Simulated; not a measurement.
# SrAl3O2: what a guessed cell relaxes into

Aim: relax a trial structure of SrAl3O2 and see where it ends.

Program: an electronic-structure code. Level of theory: DFT PBE, scalar-relativistic, plane waves, PAW. These are calculated values, not measurements.

## Step 1: The system as given

It takes space group P6/mmm (No. 191, hexagonal). Conventional cell: a = 4.593 Å, b = 4.593 Å, c = 5.925 Å, α = 90.00°, β = 90.00°, γ = 120.00°. Sr (site symmetry 6/mmm) has 12 Al at 3.75 Å and 12 O at 3.98 Å as nearest neighbours. Al (site symmetry mmm) is surrounded by 2 O at 1.33 Å. Around O (site symmetry -6m2) lie 3 Al at 1.33 Å.

Coordinates:

```cif
data_structure
_symmetry_space_group_name_H-M 'P 1'
_symmetry_Int_Tables_number 1
_cell_length_a 4.5934
_cell_length_b 4.5934
_cell_length_c 5.9246
_cell_angle_alpha 90.000
_cell_angle_beta 90.000
_cell_angle_gamma 120.000
_cell_volume 108.26
loop_
_atom_site_label
_atom_site_type_symbol
_atom_site_fract_x
_atom_site_fract_y
_atom_site_fract_z
_atom_site_occupancy
Sr1 Sr 0.00000 0.00000 0.00000 1
Al1 Al 0.50000 0.00000 0.50000 1
Al2 Al 0.00000 0.50000 0.50000 1
Al3 Al 0.50000 0.50000 0.50000 1
O1 O 0.33333 0.66667 0.50000 1
O2 O 0.66667 0.33333 0.50000 1
```

A structure generator made this guess: random cell by space group and Wyckoff sites (P6/mmm, No. 191). The dimensions are guesses.

## Step 2: Probe: one point on a coarse mesh

input.yaml reads:

```yaml
crystal:
  lattice:
    - [4.59335719, 0.0, 0.0]
    - [-2.29667859, 3.97796401, 0.0]
    - [0.0, 0.0, 5.92463881]
  atoms:
    - { symbol: Sr, position: [0.0, 0.0, 0.0] }
    - { symbol: Al, position: [0.5, 0.0, 0.5] }
    - { symbol: Al, position: [0.0, 0.5, 0.5] }
    - { symbol: Al, position: [0.5, 0.5, 0.5] }
    - { symbol: O, position: [0.33333333, 0.66666667, 0.5] }
    - { symbol: O, position: [0.66666667, 0.33333333, 0.5] }
basis:
  ecutwfc: 420
kpoints:
  mp_grid: { grid: [6, 6, 4] }
hamiltonian:
  xc: pbe
scf:
  occupations: { method: gaussian, width: 0.1 }
  lower_state_search: "off"
output:
  forces: true
  stress: true
  eigenvalues: true
```

The run is started by

```
$ dft run input.yaml --threads 1 --pin off --max-ram 2560MiB --backend cpu --events-out ev --progress --plain --runs-dir out
```

Standard output, cut to the lines that bear on the results:

```text
Warning: RAYON_NUM_THREADS=1 ignored (pool sized by the plan → 1); use --threads N
[...]
Pseudopotentials: kind: paw
Pseudopotential: Sr, paw, valence charge 10, recommended cutoff 420 eV (normal), Sr.paw
Pseudopotential: Al, paw, valence charge 3, recommended cutoff 420 eV (normal), Al.paw
Pseudopotential: O, paw, valence charge 6, recommended cutoff 420 eV (normal), O.paw
Functional definition: PBE
[...]
Crystal: 6 atoms, lattice volume = 108.256 Å³
Basis set: ecut = 420 eV, 2125 PW (Γ), exchange–correlation on 64×64×80 points (8 copies of the dense FFT grid, shifted against one another)
Bands: 22, of which v1, the nominal top of the filled ones, is band 16 counted from 1 (15 counted from 0)
Symmetry: 24 space group operations
[...]
Free energy (F): -6259.930010 eV
[...]
E sigma→0 (E₀):  -6259.919743 eV
Entropy (-TS):   -0.020534 eV (-3.422 meV/atom)
Fermi energy:    7.945438 eV
[...]
--- Forces (eV/Å), atoms counted from 1 ---
  atom   1  Sr     0.00000000    -0.00000000     0.00000000
  atom   2  Al    -0.00000000     0.00000000     0.00000000
  atom   3  Al    -0.00000000     0.00000000     0.00000000
  atom   4  Al     0.00000000     0.00000000     0.00000000
  atom   5  O     -0.00000000    -0.00000000     0.00000000
  atom   6  O      0.00000000     0.00000000    -0.00000000
[...]
--- Stress (GPa, compression-positive) ---
      192.895409       0.000000       0.000000
        0.000000     192.895409       0.000000
        0.000000       0.000000       1.030816
  P = ⅓ Tr σ = 128.9405 GPa (1289.405 kbar)
--- Band table (eV; the first three rows and the last of 21) ---
[... band rows left out ...]
[...]
```

Wall time 4.6 s (1 thread of Intel Xeon at 2.70GHz, shared host); peak memory 0.38 GiB.

The probe gives pressure 128.9 GPa, largest force 0.00 eV/Å, gap on this mesh none (metal). A guess like this is first relaxed loosely on the coarse mesh.

## Step 3: Spin check on a coarse mesh

input.yaml: that of step 2 with these lines changed.

```diff
@@ -10,4 +10,4 @@
     - { symbol: Al, position: [0.5, 0.5, 0.5] }
-    - { symbol: O, position: [0.33333333, 0.66666667, 0.5] }
-    - { symbol: O, position: [0.66666667, 0.33333333, 0.5] }
+    - { symbol: O, position: [0.33333333, 0.66666667, 0.5], spin: 1.0 }
+    - { symbol: O, position: [0.66666667, 0.33333333, 0.5], spin: 1.0 }
 basis:
@@ -25 +25,4 @@
   eigenvalues: true
+  populations: true
+magnetization:
+  spin_polarized: true
```

The run is started by

```
$ dft run input.yaml --threads 1 --pin off --max-ram 2560MiB --backend cpu --events-out ev --progress --plain --runs-dir out
```

Standard output, cut to the lines that bear on the results:

```text
[...]
SCF converged after 21 iterations
Magnetization: -0.0001 μB (15.4999 up, 15.5001 down)
Absolute magnetization: 0.0002 μB (∫|ρ↑−ρ↓|, with the PAW one-centre terms)
Spin contamination: 0.0000 ħ² per cell (⟨S²⟩ above its minimum at these occupations)
[...]
        0.000000       0.000000       1.030953
  P = ⅓ Tr σ = 128.9405 GPa (1289.405 kbar)
--- Band table (eV; the first three rows and the last of 42) ---
[... band rows left out ...]
[...]
--- Löwdin populations: 6 sites ---
  site symbol       q [e]    m [muB]
     0     Sr      8.7571    -0.0000
     1     Al      2.3212    -0.0000
     2     Al      2.3212    -0.0000
     3     Al      2.3212    -0.0000
     4      O      7.2166    -0.0000
     5      O      7.2166    -0.0000
  spilling = 0.027290 (of n_electrons = 31.000000)
```

Run time: 26 s. Hardware: 1 thread of Intel Xeon at 2.70GHz, shared host; peak memory 0.43 GiB.

Site by site:

```csv
atom,Löwdin electrons
Sr1,8.76
Al2,2.32
Al3,2.32
Al4,2.32
O5,7.22
O6,7.22
```

The Löwdin counts miss 0.85 of the 31 electrons, which the atomic orbitals do not span, so they are no charges.

The same cell is solved with trial moments on O. The largest site moment that stays is 0.00 μB and the cell's total 0.00 μB. The workflow keeps spin only above 0.25 μB on a site, so the next run goes without spin.

(Part 1 of 4 ends here.)
